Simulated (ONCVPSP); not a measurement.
# Pseudopotential generation for rhenium: ONCV, LDA (Perdew-Wang 92)

Task: generate the file, and judge it by its errors in other configurations, its logarithmic derivatives, its ghosts and its cutoff.

The numbers are computed with ONCVPSP 4.0.1.1 (patched build) (LDA (Perdew-Wang 92), scalar-relativistic, spin-unpolarised reference atom).

**1. Settings**

The settings as typed:

- element: rhenium (Re, Z = 75)
- type: optimised norm-conserving Vanderbilt (ONCV)
- frozen core: [Kr] 4d10
- valence charge: 29
- reference configuration: 4f14 5s2 5p6 5d5 6s2
- partial waves: 5s+6s: rc 1.85 bohr, ncon 4, nbas 7, qcut 6.2 1/bohr, 2 projectors; 5p: rc 1.65 bohr, ncon 4, nbas 7, qcut 10.6 1/bohr, 2 projectors, debl 0.5 Ha; 5d: rc 2.25 bohr, ncon 3, nbas 8, qcut 6.6 1/bohr, 2 projectors, debl 3.6 Ha; 4f: rc 1.05 bohr, ncon 5, nbas 10, qcut 17 1/bohr, 2 projectors, debl 2.5 Ha
- local potential: polynomial inside 0.70 bohr (lpopt 1, dvloc0 0 Ha)
- core correction: Teter function, fcfact 4, rcfact 1.45

The outer shells as boxes (Hund's rule for the drawing; the calculation is spin-unpolarised):

```
[Kr] core
4d [↑↓][↑↓][↑↓][↑↓][↑↓]
4f [↑↓][↑↓][↑↓][↑↓][↑↓][↑↓][↑↓]
5s [↑↓]
5p [↑↓][↑↓][↑↓]
5d [↑ ][↑ ][↑ ][↑ ][↑ ]
6s [↑↓]
```

**2. The generation run**

Input file Re.dat:

```
# ATOM AND REFERENCE CONFIGURATION
# atsym  z   nc   nv     iexc    psfile
  Re 75.00    9    5  -001012      upf
#
#   n    l    f
    1    0    2.00
    2    0    2.00
    2    1    6.00
    3    0    2.00
    3    1    6.00
    3    2   10.00
    4    0    2.00
    4    1    6.00
    4    2   10.00
    4    3   14.00
    5    0    2.00
    5    1    6.00
    5    2    5.00
    6    0    2.00
#
# PSEUDOPOTENTIAL AND OPTIMIZATION
# lmax
    3
#
#   l,   rc,      ep,       ncon, nbas, qcut
    0    1.85    0.00    4    7    6.20
    1    1.65    0.00    4    7   10.60
    2    2.25    0.00    3    8    6.60
    3    1.05    0.00    5   10   17.00
#
# LOCAL POTENTIAL
# lloc, lpopt,  rc(5),   dvloc0
    4    1    0.70    0.00
#
# VANDERBILT-KLEINMAN-BYLANDER PROJECTORs
# l, nproj, debl
    0    2    3.40
    1    2    0.50
    2    2    3.60
    3    2    2.50
#
# MODEL CORE CHARGE
# icmod, fcfact, rcfact
    3    4.00    1.45
#
# LOG DERIVATIVE ANALYSIS
# epsh1, epsh2, depsh
   -5.00    5.00    0.04
#
# OUTPUT GRID
# rlmax, drl
    6.00    0.01
#
# TEST CONFIGURATIONS
# ncnf
    4
# nvcnf
#   n    l    f
    5
    4    3   14.00
    5    0    2.00
    5    1    6.00
    5    2    5.00
    6    0    1.00
#
    5
    4    3   14.00
    5    0    2.00
    5    1    6.00
    5    2    5.00
    6    0    0.00
#
    5
    4    3   14.00
    5    0    2.00
    5    1    6.00
    5    2    4.00
    6    0    0.00
#
    6
    4    3   14.00
    5    0    2.00
    5    1    6.00
    5    2    5.00
    6    0    0.00
    6    1    1.00
#
```

On the command line:

```
$ oncvpsp.x < Re.dat > Re.out
```

Output in Re.out (without the consistency checks and plot data):

```text
ONCVPSP  (Optimized Norm-Conservinng Vanderbilt PSeudopotential)
scalar-relativistic version 4.0.1.1, modified

#   n    l    f        energy (Ha)
    1    0    2.00    -2.6315399E+03
    2    0    2.00    -4.5630291E+02
    2    1    6.00    -3.9834090E+02
    3    0    2.00    -1.0562502E+02
    3    1    6.00    -8.8537637E+01
    3    2   10.00    -6.9139368E+01
    4    0    2.00    -2.2017521E+01
    4    1    6.00    -1.6410783E+01
    4    2   10.00    -9.3774643E+00
    4    3   14.00    -1.5652991E+00
    5    0    2.00    -3.1423673E+00
    5    1    6.00    -1.7349986E+00
    5    2    5.00    -2.0471244E-01
    6    0    2.00    -2.2617256E-01

Reference configufation results
  iterations    27
  all-electron total energy (Ha)   -1.66826024D+04

Begin loop to  construct optimized pseudo wave functions
and semi-local pseudopoentials for all angular momenta

Calculating optimized projector #   1

 for l=   0

    Fraction of norm inside rc  0.978940
    Optimizing pswf for qcut=   6.20 a_B^-1,  ecut=  19.20 Ha
    Residual kinetic energy error=  1.40D-05 Ha

    Energy error per electron        Cutoff
         Ha          eV             Ha
         0.01000     0.27211        5.98
         0.00100     0.02721       13.60
         0.00010     0.00272       16.69
         0.00001     0.00027       21.60

Calculating optimized projector #   2

 for l=   0

    Fraction of norm inside rc  0.103412
    Optimizing pswf for qcut=   6.20 a_B^-1,  ecut=  19.20 Ha
    Residual kinetic energy error=  4.57D-05 Ha

    Energy error per electron        Cutoff
         Ha          eV             Ha
         0.01000     0.27211        5.11
         0.00100     0.02721       13.90
         0.00010     0.00272       17.89
         0.00001     0.00027       38.25

WARNING wellstate: negative energy specified for n= 6 l=  1
WARNING scattering state with energy  0.25000000
WARNING will be used for the first projector

   Wellstate for l =  1  n =  6
     eigenvalue =   0.2500
     asymptotic potential =   0.7500
     half-point radius =  3.4716

Calculating optimized projector #   1

 for l=   1

    Fraction of norm inside rc  0.862800
    Optimizing pswf for qcut=  10.60 a_B^-1,  ecut=  56.21 Ha
    Residual kinetic energy error=  4.56D-08 Ha

    Energy error per electron        Cutoff
         Ha          eV             Ha
         0.01000     0.27211       24.34
         0.00100     0.02721       32.96
         0.00010     0.00272       39.83
         0.00001     0.00027       45.49

Calculating optimized projector #   2

 for l=   1

    Fraction of norm inside rc  0.080211
    Optimizing pswf for qcut=  10.60 a_B^-1,  ecut=  56.21 Ha
    Residual kinetic energy error=  1.34D-08 Ha

    Energy error per electron        Cutoff
         Ha          eV             Ha
         0.01000     0.27211       18.42
         0.00100     0.02721       29.48
         0.00010     0.00272       37.27
         0.00001     0.00027       43.38

   Wellstate for l =  2  n =  8
     eigenvalue =   3.3953
     asymptotic potential =   3.8953
     half-point radius =  4.1842

Calculating optimized projector #   1

 for l=   2

    Fraction of norm inside rc  0.715821
    Optimizing pswf for qcut=   6.61 a_B^-1,  ecut=  21.82 Ha
    Residual kinetic energy error=  2.20D-07 Ha

    Energy error per electron        Cutoff
         Ha          eV             Ha
         0.01000     0.27211       10.95
         0.00100     0.02721       14.18
         0.00010     0.00272       16.73
         0.00001     0.00027       18.83

Calculating optimized projector #   2

 for l=   2

    Fraction of norm inside rc  0.164064
    Optimizing pswf for qcut=   6.61 a_B^-1,  ecut=  21.82 Ha
    Residual kinetic energy error=  2.98D-06 Ha

    Energy error per electron        Cutoff
         Ha          eV             Ha
         0.01000     0.27211       13.24
         0.00100     0.02721       16.36
         0.00010     0.00272       18.79
         0.00001     0.00027       20.75

   Wellstate for l =  3  n =  5
     eigenvalue =   0.9347
     asymptotic potential =   1.4347
     half-point radius =  3.6345

Calculating optimized projector #   1

 for l=   3

    Fraction of norm inside rc  0.932531
    Optimizing pswf for qcut=  16.98 a_B^-1,  ecut= 144.23 Ha
    Residual kinetic energy error=  7.79D-05 Ha

    Energy error per electron        Cutoff
         Ha          eV             Ha
         0.01000     0.27211      117.63
         0.00100     0.02721      130.84
         0.00010     0.00272      142.74
         0.00001     0.00027      360.01

Calculating optimized projector #   2

 for l=   3

    Fraction of norm inside rc  0.018173
    Optimizing pswf for qcut=  16.98 a_B^-1,  ecut= 144.23 Ha
    Residual kinetic energy error=  1.23D-05 Ha

    Energy error per electron        Cutoff
         Ha          eV             Ha
         0.01000     0.27211       96.02
         0.00100     0.02721      116.89
         0.00010     0.00272      132.19
         0.00001     0.00027      147.64

Construct Vanderbilt / Kleinmman-Bylander projectors

B matrix Hermiticity error, ll=   0
   1   2    4.2010E-04

  Orthonormal projector coefficients  2.3923E+01  2.0580E+00

B matrix Hermiticity error, ll=   1
   1   2    2.9873E-04

  Orthonormal projector coefficients  1.9705E+01  1.6908E+00

B matrix Hermiticity error, ll=   2
   1   2    2.6046E-04

  Orthonormal projector coefficients  2.3220E+01  2.7449E+00

B matrix Hermiticity error, ll=   3
   1   2    4.4417E-04

  Orthonormal projector coefficients -2.4218E+01 -8.5381E+00

Model core correction analysis
  based on d2Exc/dn_idn_j

d2excae - all-electron derivatives

   -2.559040D-02   -1.130552D-02   -8.141730D-03   -3.036996D-03
   -8.863354D-04
   -1.130543D-02   -2.591905D-02   -2.297905D-02   -1.113815D-02
   -1.923953D-03
   -8.141666D-03   -2.297906D-02   -2.292438D-02   -1.416681D-02
   -3.103195D-03
   -3.036982D-03   -1.113819D-02   -1.416682D-02   -1.654091D-02
   -1.155250D-02
   -8.863342D-04   -1.923948D-03   -3.103108D-03   -1.155108D-02
   -2.140155D-02

d2excps - pseudofunction derivatives with no core correction

   -4.748111D-02   -2.244579D-02   -1.134548D-02   -3.436229D-03
   -1.754815D-03
   -2.244591D-02   -2.505478D-02   -2.178561D-02   -1.057144D-02
   -2.016102D-03
   -1.134547D-02   -2.178551D-02   -2.458546D-02   -1.490289D-02
   -3.006073D-03
   -3.436230D-03   -1.057143D-02   -1.490292D-02   -1.703416D-02
   -1.155143D-02
   -1.754836D-03   -2.016135D-03   -3.005986D-03   -1.155002D-02
   -2.141088D-02

rms 2nd derivative error    5.506851E-03

rmatch, rhocmatch    0.5486  120.9397

Teter function model core charge with specified parameters

d2excps - pseudofunction derivatives with core correction

   -3.029371D-02   -1.561776D-02   -9.124363D-03   -2.977530D-03
   -1.171923D-03
   -1.561774D-02   -2.027219D-02   -2.005228D-02   -1.015549D-02
   -1.627505D-03
   -9.124300D-03   -2.005216D-02   -2.341886D-02   -1.459662D-02
   -2.893933D-03
   -2.977516D-03   -1.015547D-02   -1.459664D-02   -1.694921D-02
   -1.152613D-02
   -1.171924D-03   -1.627490D-03   -2.893844D-03   -1.152471D-02
   -2.137755D-02

rms 2nd derivative error    2.129892E-03

Pseudoatom total energy -397.635554

Diagnostic tests using Vanderbilt-Kleinman-Bylander pseudopotentials
  1 or more projectors used as specified by nproj input data

   l    rcore       rmatch      e in        delta e   norm test  slope test

   0   1.8589869   1.9154298  -3.1423673   0.0000041   1.0002719   1.0002524
   0   1.8589869   1.9154298  -0.2261726   0.0000024   1.0000311   1.0000234

   1   1.6592610   1.7096397  -1.7349986  -0.0000059   1.0001569   1.0001660
   1   1.6592610   1.7096397   0.2500000   0.0000099   1.0004220   1.0004220

   2   2.2511877   2.3195387  -0.2047124  -0.0000063   1.0000386   1.0000275
   2   2.2511877   2.3195387   3.3952876   0.0000212   1.0002129   1.0002129

   3   1.0530965   1.0850708  -1.5652991  -0.0000206   1.0005293   1.0005592
   3   1.0530965   1.0850708   0.9347009   0.0001030   1.0007240   1.0007240

 Testing for bound ghosts
   n   l    E NL Schr. Eq   E Basis Diag.   E Cutoff

       0                       -8.230099     55.37  WARNING - GHOST(-)
   1   0       -3.142363       -3.142250     55.37
   2   0       -0.226170       -0.202107     55.37

   2   1       -1.735004       -1.734968     81.20

   3   2       -0.204719       -0.203951     68.02

   4   3       -1.565320       -1.565159    551.79

 Testing for highly-localized positive-energy ghosts
       l    <radius>/rc     E Basis Diag.   E Cutoff

       1        0.256983        3.926911     81.20  WARNING - GHOST(+)

       2        0.800918       23.290378     68.02  WARNING - GHOST(+)

Test configuration 0

   n   l     f        eae           eps        diff
   1   0  2.0000-2631.53986950
   2   0  2.0000 -456.30290666
   2   1  6.0000 -398.34090287
   3   0  2.0000 -105.62502187
   3   1  6.0000  -88.53763731
   3   2 10.0000  -69.13936843
   4   0  2.0000  -22.01752070
   4   1  6.0000  -16.41078322
   4   2 10.0000   -9.37746428
   4   3 14.0000   -1.56529910   -1.56531974   -2.06D-05
   5   0  2.0000   -3.14236727   -3.14236317    4.11D-06
   5   1  6.0000   -1.73499862   -1.73500449   -5.86D-06
   5   2  5.0000   -0.20471244   -0.20471871   -6.27D-06
   6   0  2.0000   -0.22617256   -0.22617014    2.42D-06

    Total energies and differences
      AE_ref= -1.66826024D+04  AE_tst= -1.66826024D+04  dif=  0.00D+00
      PS_ref= -3.97635554D+02  PS_tst= -3.97635554D+02  dif= -2.77D-11
      PSP excitation error=  2.77D-11

Test configuration 1

   n   l     f        eae           eps        diff
   1   0  2.0000-2631.82983985
   2   0  2.0000 -456.59081966
   2   1  6.0000 -398.62888539
   3   0  2.0000 -105.91323188
   3   1  6.0000  -88.82584800
   3   2 10.0000  -69.42741595
   4   0  2.0000  -22.30585992
   4   1  6.0000  -16.69910174
   4   2 10.0000   -9.66569605
   4   3 14.0000   -1.85350065   -1.85696437   -3.46D-03
   5   0  2.0000   -3.43071725   -3.43213255   -1.42D-03
   5   1  6.0000   -2.02387899   -2.02406200   -1.83D-04
   5   2  5.0000   -0.48535890   -0.48532840    3.05D-05
   6   0  1.0000   -0.47751631   -0.47763989   -1.24D-04

    Total energies and differences
      AE_ref= -1.66826024D+04  AE_tst= -1.66822530D+04  dif=  3.49D-01
      PS_ref= -3.97635554D+02  PS_tst= -3.97285969D+02  dif=  3.50D-01
      PSP excitation error= -1.71D-04

Test configuration 2

   n   l     f        eae           eps        diff
   1   0  2.0000-2632.16025490
   2   0  2.0000 -456.91843432
   2   1  6.0000 -398.95660407
   3   0  2.0000 -106.24090346
   3   1  6.0000  -89.15352223
   3   2 10.0000  -69.75492045
   4   0  2.0000  -22.63359971
   4   1  6.0000  -17.02681181
   4   2 10.0000   -9.99328217
   4   3 14.0000   -2.18090058   -2.18906722   -8.17D-03
   5   0  2.0000   -3.75745184   -3.76091401   -3.46D-03
   5   1  6.0000   -2.35028349   -2.35079028   -5.07D-04
   5   2  5.0000   -0.79843369   -0.79841356    2.01D-05

    Total energies and differences
      AE_ref= -1.66826024D+04  AE_tst= -1.66816403D+04  dif=  9.62D-01
      PS_ref= -3.97635554D+02  PS_tst= -3.96672854D+02  dif=  9.63D-01
      PSP excitation error= -6.18D-04

Test configuration 3

   n   l     f        eae           eps        diff
   1   0  2.0000-2632.65346395
   2   0  2.0000 -457.41342268
   2   1  6.0000 -399.45159152
   3   0  2.0000 -106.73304269
   3   1  6.0000  -89.64567313
   3   2 10.0000  -70.24760405
   4   0  2.0000  -23.12502419
   4   1  6.0000  -17.51826933
   4   2 10.0000  -10.48479333
   4   3 14.0000   -2.67128374   -2.67622378   -4.94D-03
   5   0  2.0000   -4.24066860   -4.24308054   -2.41D-03
   5   1  6.0000   -2.82373108   -2.82385706   -1.26D-04
   5   2  4.0000   -1.22681598   -1.22647831    3.38D-04

    Total energies and differences
      AE_ref= -1.66826024D+04  AE_tst= -1.66806317D+04  dif=  1.97D+00
      PS_ref= -3.97635554D+02  PS_tst= -3.95664221D+02  dif=  1.97D+00
      PSP excitation error= -6.45D-04

Test configuration 4

   n   l     f        eae           eps        diff
   1   0  2.0000-2631.88707010
   2   0  2.0000 -456.64718151
   2   1  6.0000 -398.68519999
   3   0  2.0000 -105.96988226
   3   1  6.0000  -88.88248533
   3   2 10.0000  -69.48398159
   4   0  2.0000  -22.36265989
   4   1  6.0000  -16.75588738
   4   2 10.0000   -9.72243039
   4   3 14.0000   -1.91017055   -1.91745970   -7.29D-03
   5   0  2.0000   -3.48717662   -3.49006088   -2.88D-03
   5   1  6.0000   -2.07993632   -2.08027239   -3.36D-04
   5   2  5.0000   -0.53486271   -0.53479708    6.56D-05
   6   1  1.0000   -0.29310478   -0.29313956   -3.48D-05

    Total energies and differences
      AE_ref= -1.66826024D+04  AE_tst= -1.66820359D+04  dif=  5.66D-01
      PS_ref= -3.97635554D+02  PS_tst= -3.97068673D+02  dif=  5.67D-01
      PSP excitation error= -4.10D-04
```

Run time: 8 s. Hardware: 1 thread of Neoverse-N1, shared host.

The projector energies used in the p channel were -1.735, 0.250 Ha; the program set a typed value aside.

Partial waves on a coarse radial grid (AE all-electron, PS pseudo):

```csv
r (bohr),4f AE,4f PS,5p AE,5p PS
0.113,0.2490,0.0219,0.2909,0.0139
0.225,0.8918,0.2621,0.0036,0.0603
0.338,1.2741,0.8451,-0.5310,0.1512
0.450,1.3269,1.4085,-0.4223,0.2909
0.563,1.2098,1.5296,0.0145,0.4730
0.675,1.0372,1.2533,0.4584,0.6685
0.788,0.8594,0.9169,0.7883,0.8466
0.900,0.7003,0.7037,0.9787,0.9743
1.013,0.5635,0.5632,1.0559,1.0382
1.125,0.4515,0.4512,1.0513,1.0385
1.238,0.3597,0.3596,0.9947,0.9888
1.350,0.2867,0.2866,0.9099,0.9079
1.463,0.2279,0.2278,0.8115,0.8111
1.575,0.1816,0.1815,0.7116,0.7115
1.688,0.1444,0.1444,0.6149,0.6148
1.800,0.1152,0.1152,0.5265,0.5264
1.913,0.0918,0.0918,0.4465,0.4465
2.025,0.0734,0.0734,0.3768,0.3768
2.138,0.0587,0.0587,0.3159,0.3158
2.250,0.0470,0.0470,0.2640,0.2640
2.363,0.0377,0.0377,0.2196,0.2196
2.475,0.0303,0.0303,0.1824,0.1824
2.588,0.0243,0.0243,0.1509,0.1509
2.700,0.0196,0.0196,0.1248,0.1248
2.813,0.0158,0.0157,0.1028,0.1028
2.925,0.0127,0.0127,0.0848,0.0848
```

Densities times 4π (e/bohr³); a dash where the program caps the true core:

```csv
r (bohr),pseudo valence,true core,model core
0.113,6.813,–,453.8
0.338,94.6,400.1,270.6
0.563,113,107.5,90.84
0.788,30.68,13.01,14.55
1.013,14.48,1.341,0.6389
1.238,7.782,0.1377,0.003966
1.463,4.038,0.01461,0.002924
1.688,2.124,0.001602,0.0003681
1.913,1.193,0.0001808,6.042e-05
2.138,0.7279,2.086e-05,4.796e-05
2.363,0.4743,2.469e-06,7.279e-07
2.588,0.322,3e-07,0
2.813,0.2238,0,0
```

**3. The configuration tests of the same run**

Excitation and ionisation energies from 4f14 5s2 5p6 5d5 6s2, with the error of the potential.

| valence configuration | charge | ΔE all-electron (eV) | error AE − PS (meV) |
| --- | --- | --- | --- |
| 4f14 5s2 5p6 5d5 6s1 | +1 | 9.508 | -4.7 |
| 4f14 5s2 5p6 5d5 6s0 | +2 | 26.180 | -17 |
| 4f14 5s2 5p6 5d4 6s0 | +3 | 53.625 | -18 |
| 4f14 5s2 5p6 5d5 6s0 6p1 | +1 | 15.414 | -11 |

**4. Scattering by logarithmic derivatives**

Taken from the files of the generation run. The phase is arctan(r·R′/R) of the radial function R, unwrapped, with energies in Ha. A pole is an energy at which the radial function vanishes at the test radius. The pseudo phase is shifted by a multiple of π to meet the all-electron one at the reference energy. Levels narrower than the energy grid can be missing from the poles. The last column is the largest difference on the grid between −0.5 and +0.5 Ha.

| channel | radius (bohr) | reference (Ha) | poles AE | poles PS | window around the reference with phases within 0.05 rad (Ha) | largest difference near zero (rad) |
| --- | --- | --- | --- | --- | --- | --- |
| s | 1.88 | -0.23 | -2.96, 4.37 | -2.96, 4.26 | the whole range | 0.000 |
| p | 1.68 | -1.73 | -0.89 | -0.89, 3.92 | below 3.1 | 0.000 |
| d | 2.28 | -0.20 | 0.30, 4.82 | 0.30, 4.83 | the whole range | 0.000 |
| f | 1.07 | -1.57 | -0.89 | -0.89 | the whole range | 0.000 |

Phases (rad) along the scan:

```csv
E (Ha),s AE,s PS,d AE,d PS
-4.96,1.302,1.302,1.406,1.406
-4.48,1.257,1.257,1.395,1.395
-4.00,1.162,1.162,1.382,1.382
-3.52,0.639,0.639,1.366,1.366
-3.04,-1.504,-1.504,1.345,1.345
-2.56,-1.725,-1.725,1.316,1.316
-2.08,-1.819,-1.819,1.274,1.274
-1.60,-1.904,-1.904,1.201,1.201
-1.12,-2.015,-2.015,1.039,1.039
-0.64,-2.199,-2.199,0.353,0.354
-0.16,-2.573,-2.572,-1.216,-1.216
0.32,-3.301,-3.301,-1.579,-1.579
0.80,-3.962,-3.963,-1.755,-1.754
1.28,-4.279,-4.280,-1.976,-1.975
1.76,-4.436,-4.438,-2.611,-2.607
2.24,-4.528,-4.530,-3.938,-3.936
2.72,-4.590,-4.592,-4.377,-4.377
3.20,-4.634,-4.637,-4.529,-4.529
3.68,-4.670,-4.674,-4.607,-4.607
4.16,-4.700,-4.706,-4.659,-4.659
4.64,-4.728,-4.736,-4.699,-4.698
```

**5. Convergence and ghost test**

Read off the output, the cutoffs (Ha) at which the residual kinetic energy of the hardest occupied pseudo-wave falls to 1 and 0.1 mHa per electron: 131 Ha and 143 Ha.

The program's own ghost test: GHOST(-) flagged for s at -224.0 eV; GHOST(+) flagged for p at 106.9 eV, d at 633.8 eV.

Cutoff (Ha) at which the first wave of each channel reaches a given error (Ha per electron):

```csv
error,s,p,d,f
1.0e-02,6.0,24.3,11.0,117.6
3.2e-03,11.4,28.9,12.7,124.4
1.0e-03,13.6,33.0,14.2,130.8
3.2e-04,15.4,36.6,15.5,136.0
1.0e-04,16.7,39.8,16.7,142.7
3.2e-05,18.2,42.6,18.0,217.5
1.0e-05,21.6,45.5,18.8,360.0
```

**6. Summary of results**

```
                                                quantity                              value
  cutoffs for 1 and 0.1 mHa per electron, occupied waves                  131 Ha and 143 Ha
                                            bound ghosts                    s at -223.95 eV
                                          GHOST(+) flags           p at 107 eV, d at 634 eV
                            largest test error (AE − PS)  -18 meV, for 4f14 5s2 5p6 5d4 6s0
largest phase difference near zero energy, channels read                          0.000 rad
 rms error of d²Exc/dn², without and with the model core                  5.51 and 2.13 mHa
                 projector energies reset by the program                p: -1.735, 0.250 Ha
```

What this shows: It has a bound ghost (s), a state that the atom doesn't have, and that rules the file out. By total energies transferability is good: the largest error is 18 meV on 53.6 eV, for 4f14 5s2 5p6 5d4 6s0. Atomic tests can pass in spite of a ghost, since they solve only for the levels asked. The potential is very hard: the looser tolerance needs 131 Ha. At the looser tolerance the 4f wave is the slowest; 5p needs 33 Ha. Near zero energy the phases of the channels with partial waves agree within 0.001 rad. The program also flags highly localised states, GHOST(+) (p, d). All of this concerns the isolated atom, not yet a solid.
